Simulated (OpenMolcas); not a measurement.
**C8H16 (1,1-dimethylcyclohexane): BPBE/ANO-L-VDZP**

What is the vertical ionisation energy of C8H16 (1,1-dimethylcyclohexane) at BPBE/ANO-L-VDZP? 

Program for the calculation: OpenMolcas 26.06.

## 1. The molecule

The species is C8H16 (24 atoms), meant as a singlet with charge 0. SMILES: `CC1(C)CCCCC1`. The shape is that of a GFN2-xTB optimisation. This is one conformer, not always the lowest.

Some bond lengths: C1–C2 1.530 Å, C2–C3 1.533 Å, C2–C4 1.536 Å, C4–C5 1.526 Å, C5–C6 1.525 Å, C6–C7 1.525 Å, C2–C8 1.536 Å, C7–C8 1.526 Å, C1–H9 1.088 Å, C1–H10 1.085 Å, C1–H11 1.088 Å, C3–H12 1.088 Å, C3–H13 1.088 Å, C3–H14 1.088 Å, C4–H15 1.093 Å, C4–H16 1.093 Å. Some angles: C1–C2–C3 108.1°, C1–C2–C4 111.0°, C1–C2–C8 111.0°, C3–C2–C4 108.8°, C3–C2–C8 108.8°, C4–C2–C8 109.2°, C2–C4–C5 113.2°, C4–C5–C6 110.6°, C5–C6–C7 110.2°, C6–C7–C8 110.6°.

## 2. The energy at BPBE/ANO-L-VDZP

Input file struct.xyz:

```xyz
24

C      0.340120    -1.183030    -1.424140
C      0.356510    -0.768240     0.048920
C      0.987770    -1.907670     0.856720
C     -1.068850    -0.524420     0.567200
C     -1.717850     0.723220    -0.025960
C     -0.855990     1.952670     0.238370
C      0.540560     1.751200    -0.339580
C      1.192120     0.504620     0.252670
H      1.353620    -1.372370    -1.772020
H     -0.095720    -0.414400    -2.054650
H     -0.239810    -2.094960    -1.551270
H      1.019600    -1.660440     1.915870
H      2.005070    -2.095680     0.519980
H      0.412780    -2.823600     0.737750
H     -1.687710    -1.398660     0.351630
H     -1.027610    -0.409450     1.653550
H     -2.706710     0.860390     0.418000
H     -1.856300     0.599180    -1.101260
H     -0.780610     2.116120     1.316260
H     -1.320060     2.837650    -0.202680
H      1.162890     2.621540    -0.118730
H      0.476420     1.661790    -1.425270
H      1.327740     0.662020     1.325920
H      2.182030     0.362520    -0.187290
```

Input file job.inp:

```
&GATEWAY
 COORD=struct.xyz
 BASIS=ANO-L-VDZP
 GROUP=NoSym

&SEWARD

&SCF
 KSDFT=BPBE
 PRORBITALS=1 1
```

Run with:

```
$ export MOLCAS_MEM=1860
$ pymolcas job.inp > job.log
```

Log:

```text
--- Start Module: gateway ---
[...]
--- Stop Module: gateway /rc=_RC_ALL_IS_WELL_ ---
--- Start Module: seward ---
[...]
      Basis functions          192
--- Stop Module: seward /rc=_RC_ALL_IS_WELL_ ---
[...]
--- Start Module: scf ---
[...]
       Convergence after  12 Iterations
[...]
::    Total KS-DFT energy                            -314.3875109633
[...]
      Total spin, S                                     0.0000000000
[...]
      Total electronic charge=   64.000000
      Total            charge=   -0.000000
[...]
      Dipole Moment (debye):
      Origin of the operator (angstrom)=   -0.0221    0.0538    0.0171
                   X= -5.2382E-02               Y=  1.0986E-01               Z= -1.9719E-02           Total=  1.2329E-01
      Quadrupole Moment (debye*angstrom):
[...]
--- Stop Module: scf /rc=_RC_ALL_IS_WELL_ ---
[...]
```

Wall time 6 min (1 thread of Arm Neoverse V1, shared host); peak memory 1.8 GiB.

## 3. The doublet cation

struct.xyz is that of step 2.

Input file job.inp:

```
&GATEWAY
 Coord
 struct.xyz
 Basis
 ANO-L-VDZP
 Group
 NoSym

&SEWARD

&SCF
 UHF
 Charge
 1
 Spin
 2
 KSDFT
 BPBE
 PrOrbitals
 1 1
```

Run with:

```
$ export MOLCAS_MEM=1860
$ pymolcas job.inp > job.log
```

Log:

```text
--- Start Module: gateway ---
[...]
--- Stop Module: gateway /rc=_RC_ALL_IS_WELL_ ---
--- Start Module: seward ---
[...]
      Basis functions          192
--- Stop Module: seward /rc=_RC_ALL_IS_WELL_ ---
[...]
--- Start Module: scf ---
[...]
       Convergence after  51 Iterations
[...]
::    Total KS-DFT energy                            -314.0431745900
[...]
      Total spin, S                                     0.5004683518
[...]
      Total electronic charge=   63.000000
      Total            charge=    1.000000
[...]
      Dipole Moment (debye):
      Origin of the operator (angstrom)=   -0.0221    0.0538    0.0171
                   X= -2.3382E-01               Y=  5.4636E-01               Z=  1.6411E-01           Total=  6.1653E-01
      Center of Charge (angstrom)
[...]
--- Stop Module: scf /rc=_RC_ALL_IS_WELL_ ---
[...]
```

Wall time 16 min (1 thread of Arm Neoverse V1, shared host); peak memory 1.7 GiB.

## 4. Results

At BPBE/ANO-L-VDZP:

| quantity | value |
| --- | --- |
| singlet C8H16: total energy | -314.38751 Eh |
| singlet C8H16: dipole moment | 0.12 D |
| singlet C8H16: HOMO energy | -6.70 eV |
| singlet C8H16: LUMO energy | 0.23 eV |
| singlet C8H16: HOMO–LUMO gap | 6.93 eV |
| doublet cation: total energy | -314.04317 Eh |
| doublet cation: HOMO energy (highest over α and β) | -12.07 eV |
| doublet cation: LUMO energy (lowest over α and β) | -12.02 eV |
| doublet cation: ⟨S²⟩ | 0.751 |
| vertical ionisation energy (to the doublet cation) | 9.370 eV |

What this shows: The vertical ionisation energy comes to 9.37 eV (904 kJ/mol). −ε(HOMO) before ionisation, 6.70 eV, is 2.67 eV below this ionisation energy. Mulliken charges (singlet C8H16) run from -0.17 on C1 to +0.08 on H10. Mulliken charges (doublet cation) run from -0.13 on C1 to +0.10 on H10; they depend strongly on the basis.
